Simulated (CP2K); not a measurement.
# C2H6AlNO (SMILES O/C=N/[CH2][AlH2]) at GFN2-xTB

What is the energy difference between two shapes of C2H6AlNO at GFN2-xTB? 

The results are computed with CP2K 2026.2.

4 further runs of the same task are left out: 1 that didn't finish, 3 set aside as unsound or not needed.

## 1. Starting point

C2H6AlNO has 11 atoms, charge 0, and is taken as a singlet. As SMILES, `O/C=N/[CH2][AlH2]`. Geometry: a rough force-field guess. This is one conformer, not always the lowest.

Bond lengths: O1–C2 1.357 Å, C2–N3 1.319 Å, N3–C4 1.514 Å, C4–Al5 1.958 Å, O1–H6 1.071 Å, C2–H7 1.114 Å, C4–H8 1.130 Å, C4–H9 1.079 Å, Al5–H10 1.564 Å, Al5–H11 1.622 Å. Some angles: O1–C2–N3 121.1°, C2–N3–C4 118.3°, N3–C4–Al5 112.5°, O1–C2–H7 117.2°, N3–C2–H7 121.8°, C2–O1–H6 119.5°, N3–C4–H8 103.8°, N3–C4–H9 108.3°, Al5–C4–H8 106.4°, Al5–C4–H9 115.2°.

## 2. Energy and forces at GFN2-xTB

Contents of run.inp:

```
&GLOBAL
  PROJECT run
  RUN_TYPE ENERGY_FORCE
  PRINT_LEVEL MEDIUM
&END

&FORCE_EVAL
  METHOD QS
  &DFT
    &QS
      METHOD XTB
      EPS_DEFAULT 1.0E-10
      &XTB
        GFN_TYPE TBLITE
        &TBLITE
          METHOD GFN2
        &END
        CHECK_ATOMIC_CHARGES F
      &END
    &END
    &POISSON
      PERIODIC NONE
      POISSON_SOLVER ANALYTIC
    &END
    &SCF
      SCF_GUESS ATOMIC
      EPS_SCF 1.0E-07
      MAX_SCF 150
      ADDED_MOS 4
      &DIAGONALIZATION
        ALGORITHM STANDARD
      &END
      &MIXING
        METHOD DIRECT_P_MIXING
        ALPHA 0.4
      &END
    &END
    &PRINT
      &MOMENTS
        PERIODIC F
        REFERENCE COM
        MAX_MOMENT 1
      &END
      &MO ON
        ENERGIES T
        OCCUPATION_NUMBERS T
        NDIGITS 6
        &EACH
          QS_SCF 0
        &END
        ADD_LAST NUMERIC
      &END
      &HIRSHFELD OFF
      &END
    &END
  &END
  &SUBSYS
    &CELL
      ABC 12.3 11.8 13.3
      PERIODIC NONE
    &END
    &COORD
      SCALED T
      O    0.41036992   0.49018220   0.69762030
      C    0.47632114   0.46153814   0.61984586
      N    0.43649187   0.44215678   0.52939474
      C    0.51446748   0.40908051   0.44637218
      Al   0.59484959   0.53901271   0.39296617
      H    0.32556504   0.50386864   0.68410902
      H    0.56481707   0.45369068   0.63615414
      H    0.45945935   0.37880932   0.38380075
      H    0.56406098   0.33985169   0.47296617
      H    0.67443496   0.52295339   0.30237970
      H    0.58522358   0.66014831   0.44994361
    &END
  &END
  &PRINT
    &FORCES ON
    &END
  &END
&END
```

The run is started by

```console
$ OMP_NUM_THREADS=1 cp2k.psmp run.inp > run.out
```

What it wrote:

```text
CP2K| version string:                                       CP2K version 2026.2
[...]
 GLOBAL| Method name                                                        CP2K
[...]
 GLOBAL| Run type                                                   ENERGY_FORCE
[...]
                             - Atoms:                                         11
[...]
                             - Spherical basis functions:                     31
[...]
 Number of electrons:                                                         28
[...]
  *** SCF run converged in    22 steps ***
[...]
  Fermi energy:                                                -0.27246709543082
[...]
 TB_DIPOLE| Moment [Debye]         -0.79314475      -0.56367367       0.08029083
 TB_DIPOLE| Derivative [a.u.]       0.00000000       0.00000000       0.00000000
[...]
 ENERGY| Total FORCE_EVAL ( QS ) energy [hartree]            -15.337486915879561
 FORCES| Atomic forces [hartree/bohr]
 FORCES|   Atom     x               y               z               |f|
 FORCES|      1 -2.56209317E-02  3.76464093E-03 -1.27298930E-02   2.88557592E-02
 FORCES|      2 -4.08421504E-02 -6.47313995E-03 -5.44189947E-02   6.83477123E-02
 FORCES|      3  4.19963406E-02  7.20766644E-03  3.62574445E-02   5.59485957E-02
 FORCES|      4 -4.19421216E-02  6.33935830E-03  1.82731571E-02   4.61869819E-02
 FORCES|      5  8.10685265E-03  2.05655848E-02  6.70290666E-03   2.30996384E-02
 FORCES|      6  6.11305038E-02 -1.30771036E-02 -4.68149673E-03   6.26886397E-02
 FORCES|      7 -1.57414242E-02  2.61216963E-03  6.55309254E-03   1.72498953E-02
 FORCES|      8  8.83527538E-03 -2.36086549E-03  1.22853385E-02   1.53155254E-02
 FORCES|      9  4.83604279E-03 -1.11972170E-02 -7.89051912E-04   1.22224213E-02
 FORCES|     10 -3.07925561E-03  2.51253826E-03  1.22773130E-03   4.15956582E-03
 FORCES|     11  2.32086828E-03 -9.89363223E-03 -8.68023432E-03   1.33647617E-02
 FORCES| Sum     9.02056208E-17 -1.38777878E-17 -1.38777878E-17
 FORCES| Total atomic force                                       9.23159791E-17
[...]
```

Wall time 0.3 s (1 thread of Arm Neoverse V1, shared host).

## 3. The distorted shape, same level

Contents of qs.inp:

```
&GLOBAL
    PROJECT qs
    RUN_TYPE ENERGY_FORCE
    PRINT_LEVEL MEDIUM
&END GLOBAL

&FORCE_EVAL
    METHOD QS
    &DFT
        CHARGE 0
        MULTIPLICITY 1
        &QS
            METHOD XTB
            EPS_DEFAULT 1.0E-10
            &XTB
                GFN_TYPE TBLITE
                &TBLITE
                    METHOD GFN2
                &END TBLITE
                CHECK_ATOMIC_CHARGES F
            &END XTB
        &END QS
        &POISSON
            PERIODIC NONE
            POISSON_SOLVER ANALYTIC
        &END POISSON
        &SCF
            SCF_GUESS ATOMIC
            EPS_SCF 1.0E-07
            MAX_SCF 150
            ADDED_MOS 4
            &DIAGONALIZATION
                ALGORITHM STANDARD
            &END DIAGONALIZATION
            &MIXING
                METHOD DIRECT_P_MIXING
                ALPHA 0.4
            &END MIXING
        &END SCF
        &PRINT
            &MOMENTS
                PERIODIC F
                REFERENCE COM
                MAX_MOMENT 1
            &END MOMENTS
            &MO ON
                ENERGIES T
                OCCUPATION_NUMBERS T
                NDIGITS 6
                &EACH
                    QS_SCF 0
                &END EACH
                ADD_LAST NUMERIC
            &END MO
            &HIRSHFELD OFF
            &END HIRSHFELD
        &END PRINT
    &END DFT
    &SUBSYS
        &CELL
            ABC [angstrom] 12.4 11.8 13.4
            PERIODIC NONE
        &END CELL
        &COORD
            SCALED T
            O    0.40918480   0.48602297   0.70194437
            C    0.47643278   0.45387483   0.61079444
            N    0.43471794   0.43746729   0.52919407
            C    0.51529286   0.40802305   0.43505414
            Al   0.59210069   0.53751746   0.39399578
            H    0.32378520   0.49231458   0.67281078
            H    0.55538552   0.44760203   0.62735750
            H    0.46302141   0.37921500   0.38025168
            H    0.56501077   0.33974000   0.47461049
            H    0.67621480   0.52001263   0.29805563
            H    0.57641133   0.66026000   0.44673034
        &END COORD
    &END SUBSYS
    &PRINT
        &FORCES ON
        &END FORCES
    &END PRINT
&END FORCE_EVAL
```

The run is started by

```console
$ OMP_NUM_THREADS=1 cp2k.psmp qs.inp > qs.out
```

What it wrote:

```text
CP2K| version string:                                       CP2K version 2026.2
[...]
 GLOBAL| Method name                                                        CP2K
[...]
 GLOBAL| Run type                                                   ENERGY_FORCE
[...]
                             - Atoms:                                         11
[...]
                             - Spherical basis functions:                     31
[...]
 Number of electrons:                                                         28
[...]
  *** SCF run converged in    22 steps ***
[...]
  Fermi energy:                                                -0.27808035276778
[...]
 TB_DIPOLE| Moment [Debye]         -0.40974461      -0.94783259      -1.12829151
 TB_DIPOLE| Derivative [a.u.]       0.00000000       0.00000000       0.00000000
[...]
 ENERGY| Total FORCE_EVAL ( QS ) energy [hartree]            -15.289412779861797
 FORCES| Atomic forces [hartree/bohr]
 FORCES|   Atom     x               y               z               |f|
 FORCES|      1 -2.65256649E-02 -1.88589131E-02 -1.00272927E-01   1.05422623E-01
 FORCES|      2 -8.27436383E-02  2.73873296E-02  6.92937116E-02   1.11347178E-01
 FORCES|      3  4.09716826E-03 -5.62478579E-03 -6.97797259E-02   7.01258522E-02
 FORCES|      4 -1.63691746E-02 -1.37518271E-02  1.06801411E-01   1.08920172E-01
 FORCES|      5  2.85927005E-02  4.08517673E-02 -1.68939065E-02   5.26480150E-02
 FORCES|      6  7.45219929E-02 -5.65995586E-03  2.59971734E-02   7.91291068E-02
 FORCES|      7  6.03220881E-02 -1.39213180E-03  2.46445127E-02   6.51770232E-02
 FORCES|      8 -2.27709220E-02 -2.41454824E-02 -2.24239779E-02   4.00543879E-02
 FORCES|      9 -1.09528991E-02  8.05656100E-03 -2.47179277E-02   2.82108157E-02
 FORCES|     10 -1.19377776E-02  4.78123413E-03  1.49061895E-02   1.96866762E-02
 FORCES|     11  3.76612674E-03 -1.16437960E-02 -7.55453288E-03   1.43816780E-02
 FORCES| Sum    -2.08600498E-16  2.08166817E-17  2.59341160E-16
 FORCES| Total atomic force                                       3.33474645E-16
[...]
```

It took 0.3 s on 1 thread of Arm Neoverse V1, shared host.

## 4. Outcome

Level: GFN2-xTB.

| quantity | value |
| --- | --- |
| first shape: total energy | -15.33749 Eh |
| first shape: dipole moment (from atomic charges alone) | 0.98 D |
| first shape: HOMO energy | -10.08 eV |
| first shape: LUMO energy | -6.52 eV |
| first shape: HOMO–LUMO gap | 3.56 eV |
| first shape: largest force on an atom | 3.515 eV/Å |
| distorted shape: total energy | -15.28941 Eh |
| distorted shape: dipole moment (from atomic charges alone) | 1.53 D |
| distorted shape: HOMO energy | -10.72 eV |
| distorted shape: LUMO energy | -6.67 eV |
| distorted shape: HOMO–LUMO gap | 4.05 eV |
| distorted shape: largest force on an atom | 5.726 eV/Å |
| energy change with the atoms displaced | 1.308 eV |

In words: With the atoms displaced the energy rises by 1.31 eV (126 kJ/mol). The first shape isn't relaxed at this level, so the change isn't measured from a minimum. The largest force (first shape) is 3.51 eV/Å: the shape isn't a stationary point for this species at this level. The dipole (distorted shape) comes from point charges on the atoms alone, without atomic dipoles, so it is partial.
